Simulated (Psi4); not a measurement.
# UB3LYP/def2-QZVPP (density fitting, sweep point 6) run of SiClF2 (SMILES F[Si](F)Cl)

What is the vertical ionisation energy of SiClF2 at UB3LYP/def2-QZVPP (density fitting, sweep point 6)? 

Program for the calculation: Psi4 1.11.

## (1) The molecule

The species is SiClF2 (4 atoms), meant as a doublet with charge 0. As SMILES, `F[Si](F)Cl`. The shape is that of a PBE0-D4/def2-TZVP optimisation.

Bond lengths: F1–Si2 1.585 Å, Si2–F3 1.585 Å, Si2–Cl4 2.036 Å. Angles: F1–Si2–F3 107.0°, F1–Si2–Cl4 108.9°, F3–Si2–Cl4 108.9°.

## (2) A single-point energy at UB3LYP/def2-QZVPP (density fitting, sweep point 6)

The input, run.py:

```python
import psi4

psi4.set_memory('1600 MB')
psi4.set_num_threads(1)
psi4.set_output_file('psi4.out', False)

mol = psi4.geometry("""
0 2
F      1.308200     0.129000     0.798000
Si     0.221200    -0.316500    -0.265700
F     -0.871800    -1.157400     0.514900
Cl    -0.657600     1.344900    -1.047300
units angstrom
symmetry c1
""")

psi4.set_options({
    'basis': 'def2-QZVPP',
    'reference': 'uks',
    'puream': True,
    'scf_type': 'df',
    'dft_radial_points': 99,
    'dft_spherical_points': 590,
    'maxiter': 150,
})

e = psi4.energy('B3LYP')
print('E =', round(e, 9))
```

The run is started by

```sh
$ python run.py
```

psi4.out:

```text
[...]
  Running in c1 symmetry.
[...]
  Nuclear repulsion =  217.599299908054007
[...]
  Multiplicity = 2
[...]
  Nalpha       = 25
  Nbeta        = 24
[...]
    Number of basis functions: 254
[...]
   @DF-UKS iter   1:  -949.57151087835553   -2.71670e-01   2.72409e-03 DIIS/ADIIS
[...]
   @DF-UKS iter   8:  -949.69744503581501   -3.32136e-07   5.70478e-07 DIIS
[...]
   @S^2 Observed:                7.514862754E-01
[...]
    Orbital Energies [Eh]
    ---------------------
    Alpha Occupied:
       1A   -101.554013     2A    -66.224392     3A    -24.710813
       4A    -24.710791     5A     -9.486715     6A     -7.247147
       7A     -7.241376     8A     -7.240925     9A     -5.380919
      10A     -3.740772    11A     -3.738669    12A     -3.738559
      13A     -1.238934    14A     -1.220511    15A     -0.863367
      16A     -0.595655    17A     -0.532618    18A     -0.504547
      19A     -0.499778    20A     -0.470822    21A     -0.456173
      22A     -0.447219    23A     -0.371262    24A     -0.364335
      25A     -0.267969
    Alpha Virtual:
[...]
  @DF-UKS Final Energy:  -949.69744503581501
   => Energetics <=
    Nuclear Repulsion Energy =            217.5992999080540073
    One-Electron Energy =               -1748.8956345786195925
    Two-Electron Energy =                 638.2379155005055509
    DFT Exchange-Correlation Energy =     -56.6390258657550021
    Empirical Dispersion Energy =           0.0000000000000000
    VV10 Nonlocal Energy =                  0.0000000000000000
    Total Energy =                       -949.6974450358150079
[...]
 Multipole Moments:
 ------------------------------------------------------------------------------------
     Multipole            Electronic (a.u.)      Nuclear  (a.u.)        Total (a.u.)
 ------------------------------------------------------------------------------------
 L = 1.  Multiply by 2.5417464519 to convert [e a0] to [Debye]
 Dipole X            :          0.1526593           -0.0394346            0.1132247
 Dipole Y            :         -0.3548679            0.2454116           -0.1094562
 Dipole Z            :          0.4353481           -0.8120431           -0.3766950
 Magnitude           :                                                    0.4082886
[...]
```

On the terminal:

```text
E = -949.697445036
```

It took 38 s on 1 thread of Intel Xeon Platinum 8375C at 2.90GHz (Ice Lake), shared host; peak memory 1 GiB.

## (3) The singlet cation, same level

The input, calc.py:

```python
import psi4

psi4.set_memory(1600000000)
psi4.set_num_threads(1)
psi4.core.set_output_file('clf2si.out', False)

mol = psi4.geometry("""
1 1
F      1.308200     0.129000     0.798000
Si     0.221200    -0.316500    -0.265700
F     -0.871800    -1.157400     0.514900
Cl    -0.657600     1.344900    -1.047300
units angstrom
symmetry c1
""")

psi4.set_options({
    'basis': 'def2-QZVPP',
    'reference': 'rks',
    'puream': True,
    'scf_type': 'df',
    'dft_radial_points': 99,
    'dft_spherical_points': 590,
})

result = psi4.energy("B3LYP", molecule=mol)
print(f'total energy {result:.8f} hartree = {result * 27.211386:.5f} eV')
for k, v in sorted(psi4.core.scalar_variables().items()):
    print(f'{k:45s} {v:18.10f}')
```

The run is started by

```sh
$ python calc.py
```

clf2si.out:

```text
[...]
  Running in c1 symmetry.
[...]
  Nuclear repulsion =  217.599299908054007
[...]
  Multiplicity = 1
[...]
  Nalpha       = 24
  Nbeta        = 24
[...]
    Number of basis functions: 254
[...]
   @DF-RKS iter   1:  -949.20601614182988    9.38252e-02   2.55856e-03 ADIIS/DIIS
[...]
   @DF-RKS iter   8:  -949.32921100484020   -2.17256e-07   3.94196e-07 DIIS
[...]
    Orbital Energies [Eh]
    ---------------------
    Doubly Occupied:
       1A   -101.822991     2A    -66.548380     3A    -24.969128
       4A    -24.969113     5A     -9.751730     6A     -7.514011
       7A     -7.505762     8A     -7.504704     9A     -5.698095
      10A     -4.060869    11A     -4.054894    12A     -4.054603
      13A     -1.486042    14A     -1.466750    15A     -1.110227
      16A     -0.840750    17A     -0.773782    18A     -0.748156
      19A     -0.741169    20A     -0.711383    21A     -0.698017
      22A     -0.689690    23A     -0.609390    24A     -0.602210
[...]
  @DF-RKS Final Energy:  -949.32921100484020
   => Energetics <=
    Nuclear Repulsion Energy =            217.5992999080540073
    One-Electron Energy =               -1735.8235006428042198
    Two-Electron Energy =                 625.2323557371015568
    DFT Exchange-Correlation Energy =     -56.3373660071915907
    Empirical Dispersion Energy =           0.0000000000000000
    VV10 Nonlocal Energy =                  0.0000000000000000
    Total Energy =                       -949.3292110048402037
[...]
 Multipole Moments:
 ------------------------------------------------------------------------------------
     Multipole            Electronic (a.u.)      Nuclear  (a.u.)        Total (a.u.)
 ------------------------------------------------------------------------------------
 L = 1.  Multiply by 2.5417464519 to convert [e a0] to [Debye]
 Dipole X            :          0.5092854           -0.0394346            0.4698508
 Dipole Y            :         -0.8064634            0.2454116           -0.5610518
 Dipole Z            :         -0.2589576           -0.8120431           -1.0710007
 Magnitude           :                                                    1.2971436
[...]
```

The script printed:

```text
total energy -949.32921100 hartree = -25832.56360 eV
CURRENT ENERGY                                   -949.3292110048
CURRENT REFERENCE ENERGY                         -949.3292110048
DD SOLVATION ENERGY                                 0.0000000000
DFT FUNCTIONAL TOTAL ENERGY                      -949.3292110048
DFT TOTAL ENERGY                                 -949.3292110048
DFT VV10 ENERGY                                     0.0000000000
DFT XC ENERGY                                     -56.3373660072
GRID ELECTRONS ALPHA                               23.9999995258
GRID ELECTRONS BETA                                23.9999995258
GRID ELECTRONS TOTAL                               47.9999990516
NUCLEAR REPULSION ENERGY                          217.5992999081
ONE-ELECTRON ENERGY                             -1735.8235006428
PCM POLARIZATION ENERGY                             0.0000000000
PE ENERGY                                           0.0000000000
SCF ITERATION ENERGY                             -949.3292110048
SCF ITERATIONS                                      8.0000000000
SCF TOTAL ENERGY                                 -949.3292110048
TWO-ELECTRON ENERGY                               625.2323557371
XC GRID RADIAL POINTS                              99.0000000000
XC GRID SPHERICAL POINTS                          590.0000000000
XC GRID TOTAL POINTS                           224955.0000000000
```

Wall time 23 s (1 thread of Intel Xeon Platinum 8375C at 2.90GHz (Ice Lake), shared host); peak memory 1 GiB.

## (4) What came out

Level: UB3LYP/def2-QZVPP (density fitting, sweep point 6).

| quantity | value |
| --- | --- |
| doublet SiClF2: total energy | -949.69745 Eh |
| doublet SiClF2: dipole moment | 1.04 D |
| doublet SiClF2: HOMO energy (highest over α and β) | -7.29 eV |
| doublet SiClF2: LUMO energy (lowest over α and β) | -3.87 eV |
| doublet SiClF2: ⟨S²⟩ | 0.751 |
| singlet cation: total energy | -949.32921 Eh |
| singlet cation: HOMO energy | -16.39 eV |
| singlet cation: LUMO energy | -12.55 eV |
| singlet cation: HOMO–LUMO gap | 3.83 eV |
| vertical ionisation energy (to the singlet cation) | 10.020 eV |

What this shows: Removing an electron at fixed nuclei costs 10.02 eV (967 kJ/mol). Only the singlet of the ionised species was computed; a triplet could lie lower.
